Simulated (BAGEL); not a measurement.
**UHF/def2-SVP (density fitting with qzvpp-jkfit) run of CH4FOSi (SMILES [CH2][SiH](O)F)**

What is the energy change on altering one bond length of CH4FOSi at UHF/def2-SVP (density fitting with qzvpp-jkfit)? 

The calculation is run with BAGEL 1.2.2.

32 further runs of the same task are left out: 32 set aside as unsound or not needed.

## 1. The structure to begin with

CH4FOSi has 8 atoms, charge 0, and is taken as a doublet. SMILES: `[CH2][SiH](O)F`. Geometry: relaxed at PBE0-D4/def2-TZVP. This is one conformer, not always the lowest.

Bond lengths: C1–Si2 1.832 Å, Si2–O3 1.633 Å, Si2–F4 1.599 Å, C1–H5 1.086 Å, C1–H6 1.086 Å, Si2–H7 1.476 Å, O3–H8 0.958 Å. Angles: C1–Si2–O3 112.6°, C1–Si2–F4 106.6°, O3–Si2–F4 110.7°, C1–Si2–H7 114.2°, O3–Si2–H7 105.1°, F4–Si2–H7 107.6°, Si2–C1–H5 122.7°, Si2–C1–H6 122.3°, Si2–O3–H8 118.2°, H5–C1–H6 114.9°.

## 2. A single-point energy at UHF/def2-SVP (density fitting with qzvpp-jkfit)

input.json

```json
{ "bagel" : [

{
  "title" : "molecule",
  "basis" : "svp",
  "df_basis" : "qzvpp-jkfit",
  "angstrom" : true,
  "geometry" : [
    { "atom" : "C", "xyz" : [   -1.137900,    0.500400,    0.212700 ] },
    { "atom" : "Si", "xyz" : [    0.368300,   -0.275300,   -0.483200 ] },
    { "atom" : "O", "xyz" : [    1.355200,   -0.875000,    0.671700 ] },
    { "atom" : "F", "xyz" : [    1.114500,    0.855100,   -1.332300 ] },
    { "atom" : "H", "xyz" : [   -1.496300,    1.474500,   -0.105100 ] },
    { "atom" : "H", "xyz" : [   -1.767700,   -0.003400,    0.939800 ] },
    { "atom" : "H", "xyz" : [    0.102300,   -1.410300,   -1.389200 ] },
    { "atom" : "H", "xyz" : [    1.553900,   -0.323300,    1.429800 ] }
  ]
},
{ "title" : "uhf", "nopen" : 1 },
{ "title" : "print", "file" : "orbitals.molden", "orbitals" : true }

]}
```

Run with:

```sh
$ BAGEL_NUM_THREADS=1 BAGEL input.json > input.out
```

Standard output:

```text
* using 1 threads per process

  ===============================================================
  ===============================================================

  *** Geometry ***

  { "atom" : "C", "xyz" : [     -2.150319,      0.945619,      0.401945 ] },
  { "atom" : "Si", "xyz" : [      0.695986,     -0.520242,     -0.913116 ] },
  { "atom" : "O", "xyz" : [      2.560957,     -1.653510,      1.269329 ] },
  { "atom" : "F", "xyz" : [      2.106100,      1.615905,     -2.517682 ] },
  { "atom" : "H", "xyz" : [     -2.827597,      2.786401,     -0.198610 ] },
  { "atom" : "H", "xyz" : [     -3.340469,     -0.006425,      1.775965 ] },
  { "atom" : "H", "xyz" : [      0.193319,     -2.665081,     -2.625208 ] },
  { "atom" : "H", "xyz" : [      2.936445,     -0.610948,      2.701930 ] },

  Number of auxiliary basis functions:      429

  Since a DF basis is specified, we compute 2- and 3-index integrals:
    o Being stored without compression. Storage requirement is 0.022 GB

  Number of basis functions:       80
  Number of electrons      :       41

    * METHOD: MOLECULE                             0.18

  *** Open-shell HF ***

  === Nuclear Repulsion ===
   173.8207859675

      * DIIS with orbital gradients will be used.

  === UHF iteration (svp) ===
      0       -503.00078089          0.04335285           0.10
      1       -503.16660722          0.02657215           0.10
      2       -503.21623860          0.01612838           0.10
      3       -503.24509236          0.00091049           0.10
      4       -503.24540797          0.00032130           0.10
      5       -503.24547572          0.00015461           0.10
      6       -503.24550661          0.00008943           0.10
      7       -503.24551790          0.00004548           0.10
      8       -503.24552068          0.00001193           0.09
      9       -503.24552079          0.00000603           0.10
     10       -503.24552081          0.00000253           0.10
     11       -503.24552082          0.00000075           0.10
     12       -503.24552082          0.00000045           0.10
     13       -503.24552082          0.00000015           0.10
     14       -503.24552082          0.00000005           0.10
     15       -503.24552082          0.00000002           0.10
     16       -503.24552082          0.00000001           0.10
     17       -503.24552082          0.00000001           0.10
    * SCF iteration converged.

    * S^2 (UHF) is 0.7591

    * Permanent dipole moment:
           (    0.574293,    -0.236575,    -0.743793) a.u.

    * METHOD: UHF                                  1.94

    * METHOD: PRINT                                0.02

  ===============================================================
```

Wall time 2.3 s (1 thread of Arm Neoverse V1, shared host); peak memory 0.1 GiB.

## 3. The distorted shape, same level

calc.json

```json
{ "bagel": [

{
  "title": "molecule",
  "basis": "svp",
  "df_basis": "qzvpp-jkfit",
  "angstrom": true,
  "geometry": [
    { "atom": "C", "xyz": [   -1.363831,    0.616756,    0.317086 ] },
    { "atom": "Si", "xyz": [    0.368300,   -0.275300,   -0.483200 ] },
    { "atom": "O", "xyz": [    1.355200,   -0.875000,    0.671700 ] },
    { "atom": "F", "xyz": [    1.114500,    0.855100,   -1.332300 ] },
    { "atom": "H", "xyz": [   -1.722231,    1.590856,   -0.000714 ] },
    { "atom": "H", "xyz": [   -1.993631,    0.112956,    1.044186 ] },
    { "atom": "H", "xyz": [    0.102300,   -1.410300,   -1.389200 ] },
    { "atom": "H", "xyz": [    1.553900,   -0.323300,    1.429800 ] }
  ]
},
{ "title": "uhf", "nopen": 1 },
{ "title": "print", "file": "orbitals.molden", "orbitals": true }

]}
```

Run with:

```sh
$ BAGEL_NUM_THREADS=1 BAGEL calc.json > calc.out
```

Standard output:

```text
* using 1 threads per process

  ===============================================================
  ===============================================================

  *** Geometry ***

  { "atom" : "C", "xyz" : [     -2.577267,      1.165500,      0.599206 ] },
  { "atom" : "Si", "xyz" : [      0.695986,     -0.520242,     -0.913116 ] },
  { "atom" : "O", "xyz" : [      2.560957,     -1.653510,      1.269329 ] },
  { "atom" : "F", "xyz" : [      2.106100,      1.615905,     -2.517682 ] },
  { "atom" : "H", "xyz" : [     -3.254545,      3.006282,     -0.001349 ] },
  { "atom" : "H", "xyz" : [     -3.767417,      0.213456,      1.973226 ] },
  { "atom" : "H", "xyz" : [      0.193319,     -2.665081,     -2.625208 ] },
  { "atom" : "H", "xyz" : [      2.936445,     -0.610948,      2.701930 ] },

  Number of auxiliary basis functions:      429

  Since a DF basis is specified, we compute 2- and 3-index integrals:
    o Being stored without compression. Storage requirement is 0.022 GB

  Number of basis functions:       80
  Number of electrons      :       41

    * METHOD: MOLECULE                             0.18

  *** Open-shell HF ***

  === Nuclear Repulsion ===
   168.1050561933

      * DIIS with orbital gradients will be used.

  === UHF iteration (svp) ===
      0       -502.97922791          0.04389575           0.10
      1       -503.14424255          0.02697339           0.09
      2       -503.19513609          0.01647886           0.10
      3       -503.22518965          0.00087161           0.10
      4       -503.22554062          0.00031443           0.10
      5       -503.22563830          0.00012449           0.10
      6       -503.22568811          0.00007218           0.10
      7       -503.22570922          0.00003906           0.10
      8       -503.22572094          0.00001083           0.10
      9       -503.22572247          0.00000472           0.10
     10       -503.22572273          0.00000208           0.10
     11       -503.22572281          0.00000086           0.10
     12       -503.22572284          0.00000047           0.10
     13       -503.22572285          0.00000030           0.10
     14       -503.22572286          0.00000016           0.10
     15       -503.22572286          0.00000008           0.10
     16       -503.22572286          0.00000003           0.10
     17       -503.22572286          0.00000001           0.10
     18       -503.22572286          0.00000000           0.10
    * SCF iteration converged.

    * S^2 (UHF) is 0.7647

    * Permanent dipole moment:
           (    0.356535,    -0.111954,    -0.646747) a.u.

    * METHOD: UHF                                  2.05

    * METHOD: PRINT                                0.02

  ===============================================================
```

Run time: 2.4 s. Hardware: 1 thread of Arm Neoverse V1, shared host; peak memory 0.1 GiB.

## 4. Results

Level: UHF/def2-SVP (density fitting with qzvpp-jkfit).

```
                                                          quantity          value
                                         first shape: total energy  -503.24552 Eh
                                        first shape: dipole moment         2.46 D
                                                 first shape: ⟨S²⟩          0.759
                                     distorted shape: total energy  -503.22572 Eh
                                    distorted shape: dipole moment         1.90 D
                                             distorted shape: ⟨S²⟩          0.765
energy change with the C1–Si2 bond stretched from 1.832 to 2.106 Å       0.539 eV
```

What this shows: With the C1–Si2 bond stretched from 1.832 to 2.106 Å the energy rises by 0.54 eV (12.4 kcal/mol). The first shape isn't relaxed at this level, so the change isn't measured from a minimum.
